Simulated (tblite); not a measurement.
# CH4SiZn: GFN1-xTB

What is the vertical singlet–triplet gap of CH4SiZn at GFN1-xTB? The job is set up through an ASE script.

The results are computed with tblite 0.8.0.

15 further runs of the same task are left out: 15 set aside as unsound or not needed.

**1. The system as given**

CH4SiZn: 7 atoms, total charge 0, spin state singlet. The shape comes from GFN2-xTB, which is rough for such elements, and wasn't checked as a minimum.

Bond lengths: C1–Si2 1.763 Å, Si2–Zn3 2.601 Å, C1–H4 1.078 Å, C1–H5 1.078 Å, Si2–H6 1.474 Å, Si2–H7 1.475 Å. Angles: C1–Si2–Zn3 117.2°, C1–Si2–H6 120.2°, C1–Si2–H7 120.3°, Zn3–Si2–H6 90.8°, Zn3–Si2–H7 90.8°, Si2–C1–H4 121.4°, Si2–C1–H5 121.5°, H6–Si2–H7 110.0°, H4–C1–H5 114.0°.

**2. Energy and gradient at GFN1-xTB**

Input file input.xyz:

```xyz
7

C     -0.966590     0.150000    -0.788930
Si     0.402810     0.310500     0.310240
Zn     1.433070    -1.884300     1.251410
H     -0.826650    -0.103450    -1.827150
H     -1.963220    -0.034540    -0.422880
H      0.200960     0.825920     1.676820
H      1.719630     0.735860    -0.199500
```

Input file xtb_job.py:

```python
"""GFN1-xTB energy and gradient with ASE"""
import json
import numpy as np
from ase.io import read
from tblite.ase import TBLite
from ase.units import Debye

atoms = read("input.xyz")
start = atoms.get_positions()

atoms.calc = TBLite(
    method="GFN1-xTB",
    multiplicity=1,
    accuracy=0.1,
    spin_polarization=1.0,
)
print(f"E: {atoms.get_potential_energy():.6f} eV")
print(f"Dipole: {np.linalg.norm(atoms.get_dipole_moment()) / Debye:.4f} D")
for a, q in zip(atoms, atoms.get_charges()):
    print(f"{a.symbol}{a.index + 1} {q:+.4f}")
print("Forces (eV/angstrom):")
for a, F in zip(atoms, atoms.get_forces()):
    print(f"{a.symbol:<2} {F[0]:11.6f} {F[1]:11.6f} {F[2]:11.6f}")
json.dump(dict(energy=atoms.get_potential_energy(), forces=atoms.get_forces().tolist(), dipole=atoms.get_dipole_moment().tolist(), charges=atoms.get_charges().tolist(),
               symbols=atoms.get_chemical_symbols(), start=start.tolist(), final=atoms.positions.tolist()), open("results.json", "w"))
```

Launch:

```console
$ python xtb_job.py
```

Log:

```text
------------------------------------------------------------
  cycle        total energy    energy error   density error
------------------------------------------------------------
      1     -6.870563830380  -6.9495444E+00   3.9232544E-01
      2     -6.896292132334  -2.5728302E-02   1.9126962E-01
      3     -6.895686314453   6.0581788E-04   8.7979708E-02
      4     -6.898947883805  -3.2615694E-03   4.7059030E-03
      5     -6.898982026842  -3.4143037E-05   1.0842508E-03
      6     -6.898983640625  -1.6137829E-06   1.0959999E-04
      7     -6.898983649412  -8.7867953E-09   5.4444047E-05
      8     -6.898983650711  -1.2990631E-09   3.6829186E-06
      9     -6.898983650709   2.1866953E-12   2.3526261E-06
     10     -6.898983650719  -9.6989083E-12   1.6031720E-07
------------------------------------------------------------

 total:                                   0.005 sec
E: -187.730907 eV
Dipole: 4.1756 D
C1 -0.3146
Si2 +0.2007
Zn3 +0.1055
H4 +0.0544
H5 +0.0544
H6 -0.0502
H7 -0.0502
Forces (eV/angstrom):
C     1.155700    0.056935    0.922258
Si   -0.177655   -0.097905   -0.138698
Zn   -0.129833    0.303202   -0.120582
H    -0.178065   -0.026305   -0.357173
H    -0.390710   -0.014999   -0.095121
H     0.001592   -0.117177   -0.276802
H    -0.281030   -0.103751    0.066117
```

Wall time 0.82 s (1 thread of Intel Xeon at 2.70GHz, shared host).

**3. The triplet at the same level**

Input file job.py:

```python
import json
import numpy as np
from ase import Atoms
from ase.units import Bohr
from tblite.ase import TBLite
from ase.units import kJ, mol as mol_
from ase.units import Debye

molecule = Atoms(["C", "Si", "Zn", "H", "H", "H", "H"], positions=Bohr * np.array([
    [-1.826590, 0.283459, -1.490862],
    [0.761201, 0.586760, 0.586269],
    [2.708110, -3.560811, 2.364822],
    [-1.562142, -0.195492, -3.452813],
    [-3.709948, -0.065271, -0.799127],
    [0.379759, 1.560763, 3.168731],
    [3.249630, 1.390574, -0.377000],
]))
start = molecule.get_positions()

molecule.calc = TBLite(
    method="GFN1-xTB",
    multiplicity=3,
    accuracy=0.1,
    spin_polarization=1.0,
)
print(f"E: {molecule.get_potential_energy() / (kJ / mol_):.6f} kJ/mol")
print(f"Dipole: {np.linalg.norm(molecule.get_dipole_moment()) / Debye:.4f} D")
for a, q in zip(molecule, molecule.get_charges()):
    print(f"{a.symbol}{a.index + 1} {q:+.4f}")
print("Forces (eV/angstrom):")
for a, F in zip(molecule, molecule.get_forces()):
    print(f"{a.symbol:<2} {F[0]:11.6f} {F[1]:11.6f} {F[2]:11.6f}")
json.dump(dict(energy=molecule.get_potential_energy(), forces=molecule.get_forces().tolist(), dipole=molecule.get_dipole_moment().tolist(), charges=molecule.get_charges().tolist(),
               symbols=molecule.get_chemical_symbols(), start=start.tolist(), final=molecule.positions.tolist()), open("results.json", "w"))
```

Launch:

```console
$ python job.py
```

Log:

```text
------------------------------------------------------------
  cycle        total energy    energy error   density error
------------------------------------------------------------
      1     -6.782211422282  -6.8611919E+00   3.6782411E-01
      2     -6.785285507179  -3.0740849E-03   2.1885068E-01
      3     -6.786065455951  -7.7994877E-04   1.8012575E-02
      4     -6.786268607709  -2.0315176E-04   1.2159544E-02
      5     -6.786301316407  -3.2708699E-05   7.6846091E-03
      6     -6.786318153298  -1.6836891E-05   1.3227002E-03
      7     -6.786319622360  -1.4690613E-06   2.1525047E-04
      8     -6.786319632906  -1.0546663E-08   1.3967534E-04
      9     -6.786319643870  -1.0964277E-08   4.5886395E-05
     10     -6.786319645427  -1.5565380E-09   7.7770848E-06
     11     -6.786319645473  -4.6152415E-11   4.0756918E-06
     12     -6.786319645486  -1.2777335E-11   9.1095052E-07
------------------------------------------------------------

 total:                                   0.008 sec
E: -17817.479778 kJ/mol
Dipole: 1.9091 D
C1 -0.1222
Si2 +0.1029
Zn3 +0.0007
H4 +0.0620
H5 +0.0621
H6 -0.0527
H7 -0.0527
Forces (eV/angstrom):
C    -1.778736    0.372333   -1.461521
Si    2.297139   -1.244560    1.909389
Zn    0.508370   -0.748635    0.449220
H    -0.229908    0.073131   -0.392063
H    -0.432384    0.085648   -0.145125
H     0.061421    0.715766   -0.478928
H    -0.425903    0.746318    0.119028
```

Run time: 0.33 s. Hardware: 1 thread of Intel Xeon at 2.70GHz, shared host.

**4. Outcome**

Level: GFN1-xTB.

```
                                        quantity        value
                           singlet: total energy  -6.89898 Eh
                          singlet: dipole moment       4.18 D
               singlet: largest force on an atom   1.480 eV/Å
                           triplet: total energy  -6.78632 Eh
                          triplet: dipole moment       1.91 D
               triplet: largest force on an atom   3.236 eV/Å
vertical energy of the triplet above the singlet     3.066 eV
```

What this shows: At this shape the triplet lies 3.07 eV (296 kJ/mol) above the singlet. The largest force (singlet) is 1.48 eV/Å: the shape isn't a stationary point for this species at this level. Mulliken charges (singlet) run from -0.31 on C1 to +0.20 on Si2.
